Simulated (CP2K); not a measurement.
# CH7FO2Si2 (SMILES C[SiH](O)[SiH](O)F): a chain of runs

Aim: a geometry optimisation (GFN2-xTB), then a short trajectory (GFN2-xTB) of CH7FO2Si2. 

The results are computed with CP2K 2026.2.

2 further runs of the same task are left out: 2 set aside as unsound or not needed.

## (1) Starting point

CH7FO2Si2 has 13 atoms, charge 0, and is taken as a singlet. As SMILES, `C[SiH](O)[SiH](O)F`. Geometry: a rough force-field guess. This is one conformer, not always the lowest. The run starts from this shape.

Bond lengths: C1–Si2 1.844 Å, Si2–O3 1.658 Å, Si2–Si4 2.379 Å, Si4–O5 1.637 Å, Si4–F6 1.620 Å, C1–H7 1.105 Å, C1–H8 1.084 Å, C1–H9 1.123 Å, Si2–H10 1.481 Å, O3–H11 0.964 Å, Si4–H12 1.461 Å, O5–H13 0.977 Å. Some angles: C1–Si2–O3 115.4°, C1–Si2–Si4 108.4°, O3–Si2–Si4 110.2°, Si2–Si4–O5 111.8°, Si2–Si4–F6 107.7°, O5–Si4–F6 107.9°, C1–Si2–H10 111.1°, O3–Si2–H10 103.5°, Si4–Si2–H10 108.0°, Si2–C1–H7 112.3°.

## (2) A geometry optimisation at GFN2-xTB (run 1)

The input, molecule.xyz:

```xyz
13

C     -0.252100    -1.689300     0.936600
Si     0.607200    -0.151200     0.392600
O      1.850500    -0.374500    -0.681700
Si    -1.014400     1.330900    -0.521300
O     -0.317300     2.634100    -1.225000
F     -1.831000     0.524600    -1.665200
H     -1.047200    -1.485600     1.676400
H      0.468000    -2.385900     1.351500
H     -0.670300    -2.246000     0.056000
H      1.257500     0.528900     1.535800
H      2.633500    -0.835800    -0.358700
H     -1.932200     1.737200     0.540200
H      0.133000     2.451200    -2.072100
```

The input, qs.inp:

```
&FORCE_EVAL
  METHOD QUICKSTEP
  &DFT
    &QS
      METHOD XTB
      EPS_DEFAULT 1.0E-10
      &XTB
        GFN_TYPE TBLITE
        &TBLITE
          METHOD GFN2
        &END TBLITE
        CHECK_ATOMIC_CHARGES F
      &END XTB
    &END QS
    &POISSON
      PERIODIC NONE
      POISSON_SOLVER ANALYTIC
    &END POISSON
    &SCF
      SCF_GUESS ATOMIC
      EPS_SCF 1.0E-07
      MAX_SCF 150
      ADDED_MOS 4
      &DIAGONALIZATION
        ALGORITHM STANDARD
      &END DIAGONALIZATION
      &MIXING
        METHOD DIRECT_P_MIXING
        ALPHA 0.4
      &END MIXING
    &END SCF
    &PRINT
      &MOMENTS
        PERIODIC F
        REFERENCE COM
        MAX_MOMENT 1
      &END MOMENTS
      &MULLIKEN OFF
      &END MULLIKEN
      &HIRSHFELD OFF
      &END HIRSHFELD
    &END PRINT
  &END DFT
  &SUBSYS
    &CELL
      ABC 16.6 17 15.7
      PERIODIC NONE
    &END CELL
    &TOPOLOGY
      COORD_FILE_NAME molecule.xyz
      COORD_FILE_FORMAT XYZ
      &CENTER_COORDINATES
      &END CENTER_COORDINATES
    &END TOPOLOGY
  &END SUBSYS
&END FORCE_EVAL

&MOTION
  &GEO_OPT
    OPTIMIZER BFGS
    MAX_ITER 100
    MAX_FORCE 4.5E-04
    RMS_FORCE 3.0E-04
  &END GEO_OPT
  &PRINT
    &TRAJECTORY
      &EACH
        GEO_OPT 1
      &END EACH
    &END TRAJECTORY
    &FORCES ON
      &EACH
        GEO_OPT 1
      &END EACH
    &END FORCES
    &RESTART OFF
    &END RESTART
    &RESTART_HISTORY OFF
    &END RESTART_HISTORY
  &END PRINT
&END MOTION

&GLOBAL
  PROJECT_NAME qs
  RUN_TYPE GEO_OPT
  PRINT_LEVEL LOW
&END GLOBAL
```

Command:

```console
OMP_NUM_THREADS=1 cp2k.psmp qs.inp > qs.out
```

Standard output:

```text
CP2K| version string:                                       CP2K version 2026.2
[...]
 GLOBAL| Method name                                                        CP2K
[...]
 GLOBAL| Run type                                                        GEO_OPT
[...]
                             - Atoms:                                         13
[...]
                             - Spherical basis functions:                     41
[...]
 Number of electrons:                                                         38
[...]
  *** SCF run converged in    19 steps ***
[...]
 ENERGY| Total FORCE_EVAL ( QS ) energy [hartree]            -22.176447792956445
[...]
 OPT| Step number                                                              0
[...]
 OPT| Total energy [hartree]                                      -22.1764477930
[...]
 OPT| Step number                                                             77
[...]
 OPT| Total energy [hartree]                                      -22.1882039294
[...]
 OPT| Step number                                                             78
[...]
 OPT| Total energy [hartree]                                      -22.1882040219
[...]
 ***                    GEOMETRY OPTIMIZATION COMPLETED                      ***
[...]
  *** SCF run converged in     1 steps ***
[...]
  Fermi energy:                                                -0.22270431851668
[...]
 TB_DIPOLE| Moment [Debye]          2.69492090      -0.66794075       0.87403623
 TB_DIPOLE| Derivative [a.u.]       0.00000000       0.00000000       0.00000000
 ENERGY| Total FORCE_EVAL ( QS ) energy [hartree]            -22.188204021904280
[...]
```

Wall time 3.9 s (1 thread of Intel Xeon 6975P-C (Granite Rapids), shared host); peak memory 0.19 GiB.

Steps, from the record of the run:

```
step  energy from the first frame kept (eV)  largest force (eV/Å)
   1                                 0.0000                1.1607
   5                                -0.0811                0.2890
   9                                -0.0978                0.1452
  13                                -0.1045                0.1551
  17                                -0.1082                0.0599
  21                                -0.1095                0.0657
  25                                -0.1105                0.0312
  29                                -0.1110                0.0235
  33                                -0.1115                0.0366
  37                                -0.1127                0.0456
  41                                -0.1142                0.0411
  45                                -0.1166                0.0898
  49                                -0.1180                0.0374
  53                                -0.1189                0.0275
  57                                -0.1196                0.0346
  61                                -0.1200                0.0191
  65                                -0.1206                0.0328
  69                                -0.1211                0.0320
  73                                -0.1213                0.0230
  77                                -0.1213                0.0057
  79                                -0.1213                0.0032
```

After the run. Bond lengths: C1–Si2 1.905 Å, Si2–O3 1.640 Å, Si2–Si4 2.287 Å, Si4–O5 1.618 Å, Si4–F6 1.623 Å, C1–H7 1.085 Å, C1–H8 1.088 Å, C1–H9 1.087 Å, Si2–H10 1.475 Å, O3–H11 0.954 Å, Si4–H12 1.453 Å, O5–H13 0.953 Å. Some angles: C1–Si2–O3 110.3°, C1–Si2–Si4 115.7°, O3–Si2–Si4 102.6°, Si2–Si4–O5 115.1°, Si2–Si4–F6 108.1°, O5–Si4–F6 106.4°, C1–Si2–H10 106.5°, O3–Si2–H10 108.3°, Si4–Si2–H10 113.2°, Si2–C1–H7 110.9°.

## (3) A short trajectory at GFN2-xTB (NVE dynamics) (run 2)

The input, molecule.xyz:

```xyz
13

C      7.814508     6.532657     8.712065
Si     8.417029     8.338649     8.657988
O      9.765260     8.461820     7.732400
Si     6.994358     9.830314     7.668499
O      7.561052    10.532936     6.325916
F      5.648684     9.033197     7.235490
H      6.901756     6.446161     9.292493
H      8.551363     5.873374     9.165605
H      7.601254     6.149945     7.716852
H      8.771319     8.703641    10.042670
H     10.550809     7.948505     7.904087
H      6.484388    10.974571     8.403743
H      8.164891    10.099691     5.729540
```

The input, calc.py:

```python
import numpy as np
from ase.io import read
from ase.calculators.cp2k import CP2K
from ase import units
from ase.md.verlet import VelocityVerlet
from ase.md.velocitydistribution import MaxwellBoltzmannDistribution, Stationary, ZeroRotation

atoms = read("molecule.xyz")
atoms.set_cell([16.9, 17.1, 16.3])
atoms.center()
cp2k_input = """
&FORCE_EVAL
    METHOD Quickstep
    &DFT
        &QS
            METHOD XTB
            EPS_DEFAULT 1.0E-10
            &XTB
                GFN_TYPE TBLITE
                &TBLITE
                    METHOD GFN2
                &END TBLITE
                CHECK_ATOMIC_CHARGES F
            &END XTB
        &END QS
        &POISSON
            PERIODIC NONE
            POISSON_SOLVER ANALYTIC
        &END POISSON
        &SCF
            SCF_GUESS ATOMIC
            EPS_SCF 1.0E-07
            MAX_SCF 150
            ADDED_MOS 4
            &DIAGONALIZATION
                ALGORITHM STANDARD
            &END DIAGONALIZATION
            &MIXING
                METHOD DIRECT_P_MIXING
                ALPHA 0.4
            &END MIXING
        &END SCF
        &PRINT
            &MOMENTS
                PERIODIC F
                REFERENCE COM
                MAX_MOMENT 1
            &END MOMENTS
            &MULLIKEN OFF
            &END MULLIKEN
            &HIRSHFELD OFF
            &END HIRSHFELD
        &END PRINT
    &END DFT
    &SUBSYS
    &END SUBSYS
&END FORCE_EVAL
"""
calculator = CP2K(command="cp2k.psmp -s", label="job", inp=cp2k_input, basis_set=None, basis_set_file=None, potential_file=None, pseudo_potential=None, xc=None, cutoff=None, max_scf=None, charge=None, uks=False,
            force_eval_method=None, print_level="LOW", poisson_solver=None, stress_tensor=False)
atoms.calc = calculator
MaxwellBoltzmannDistribution(atoms, temperature_K=300, rng=np.random.default_rng(6208))
Stationary(atoms)
ZeroRotation(atoms)
dyn = VelocityVerlet(atoms, timestep=0.5 * units.fs, trajectory="md.traj")
def report():
    print(f"{dyn.nsteps:4d} {atoms.get_potential_energy():16.6f} {atoms.get_kinetic_energy():10.6f} {atoms.get_temperature():8.1f}")
dyn.attach(report)
print("step   Epot/eV   Ekin/eV   T/K")
dyn.run(50)
```

Command:

```console
OMP_NUM_THREADS=1 python calc.py
```

Standard output (excerpt; [...] marks lines left out):

```text
calc.py:62: DeprecationWarning: Use thermalize_momenta
  MaxwellBoltzmannDistribution(atoms, temperature_K=300, rng=np.random.default_rng(6208))
step   Epot/eV   Ekin/eV   T/K
   0      -603.771737   0.340344    202.5
   1      -603.759704   0.328625    195.6
   2      -603.727613   0.297178    176.9
   3      -603.685310   0.255638    152.1
   4      -603.644640   0.215619    128.3
   5      -603.615775   0.187108    111.3
   6      -603.604329   0.175656    104.5
   7      -603.610299   0.181324    107.9
   8      -603.629015   0.199581    118.8
   9      -603.653244   0.223326    132.9
  10      -603.675300   0.244962    145.8
  11      -603.688553   0.257916    153.5
  12      -603.688455   0.257697    153.4
  13      -603.673509   0.242881    144.5
  14      -603.646287   0.216079    128.6
  15      -603.613845   0.184273    109.7
  16      -603.586332   0.157368     93.7
  17      -603.573192   0.144490     86.0
  18      -603.578410   0.149453     88.9
  19      -603.598076   0.168487    100.3
  20      -603.622451   0.192200    114.4
  21      -603.641082   0.210428    125.2
  22      -603.647246   0.216534    128.9
  23      -603.639463   0.208959    124.4
  24      -603.620549   0.190406    113.3
  25      -603.595909   0.166185     98.9
  26      -603.572010   0.142682     84.9
[... 11 lines of this table left out ...]
  38      -603.561621   0.132766     79.0
  39      -603.549818   0.121465     72.3
  40      -603.562128   0.133637     79.5
  41      -603.596383   0.167144     99.5
  42      -603.641003   0.210772    125.4
  43      -603.680455   0.249427    148.4
  44      -603.701931   0.270567    161.0
  45      -603.699601   0.268395    159.7
  46      -603.675413   0.244741    145.6
  47      -603.637386   0.207437    123.4
  48      -603.596670   0.167424     99.6
  49      -603.564210   0.135457     80.6
  50      -603.547730   0.119138     70.9
```

job.out (excerpt; [...] marks lines left out):

```text
CP2K| version string:                                       CP2K version 2026.2
[...]
 GLOBAL| Method name                                                        CP2K
[...]
 GLOBAL| Run type                                                   ENERGY_FORCE
[...]
  *** SCF run converged in    12 steps ***
[...]
  Fermi energy:                                                -0.22365274185899
[...]
 TB_DIPOLE| Moment [Debye]          2.77057217      -0.67224417       1.09051295
 TB_DIPOLE| Derivative [a.u.]       0.00000000       0.00000000       0.00000000
 ENERGY| Total FORCE_EVAL ( QS ) energy [hartree]            -22.182271286782125
[...]
 Number of electrons:                                                         38
[...]
```

It took 4.5 s on 1 thread of Intel Xeon 6975P-C (Granite Rapids), shared host; peak memory 0.19 GiB.

Steps, from the record of the run:

```
step  potential energy change (eV)  largest force (eV/Å)  temperature (K)
   0                        0.0000                0.0032              203
   3                        0.0864                1.9943              152
   6                        0.1674                2.6029              105
   9                        0.1185                1.6499              133
  12                        0.0833                1.1377              153
  15                        0.1579                2.4282              110
  18                        0.1933                2.9542               89
  21                        0.1307                1.3555              125
  24                        0.1512                1.0084              113
  27                        0.2167                1.8488               75
  30                        0.1962                1.8132               87
  33                        0.1251                1.1335              129
  36                        0.1501                2.2112              114
  39                        0.2219                3.3042               72
  42                        0.1307                2.0282              125
  45                        0.0721                0.6692              160
  48                        0.1751                2.6103              100
  50                        0.2240                3.0639               71
```

## (4) Summary of results

| quantity | value |
| --- | --- |
| run 1, GFN2-xTB: total energy at the end | -22.18820 Eh |
| run 1, GFN2-xTB: dipole moment (from atomic charges alone) | 2.91 D |
| run 2, GFN2-xTB: potential energy of the last frame | -22.17997 Eh |

The dipole (run 1, GFN2-xTB) comes from point charges on the atoms alone, without atomic dipoles, so it is partial. The optimisation (run 1, GFN2-xTB) took 78 steps and changed the energy by -0.320 eV. The run spans only 25 fs, so it is not equilibrated: the temperature averages 106 K over its second half, against 203 K at the start, as kinetic energy flows into the vibrations of a start near a minimum.
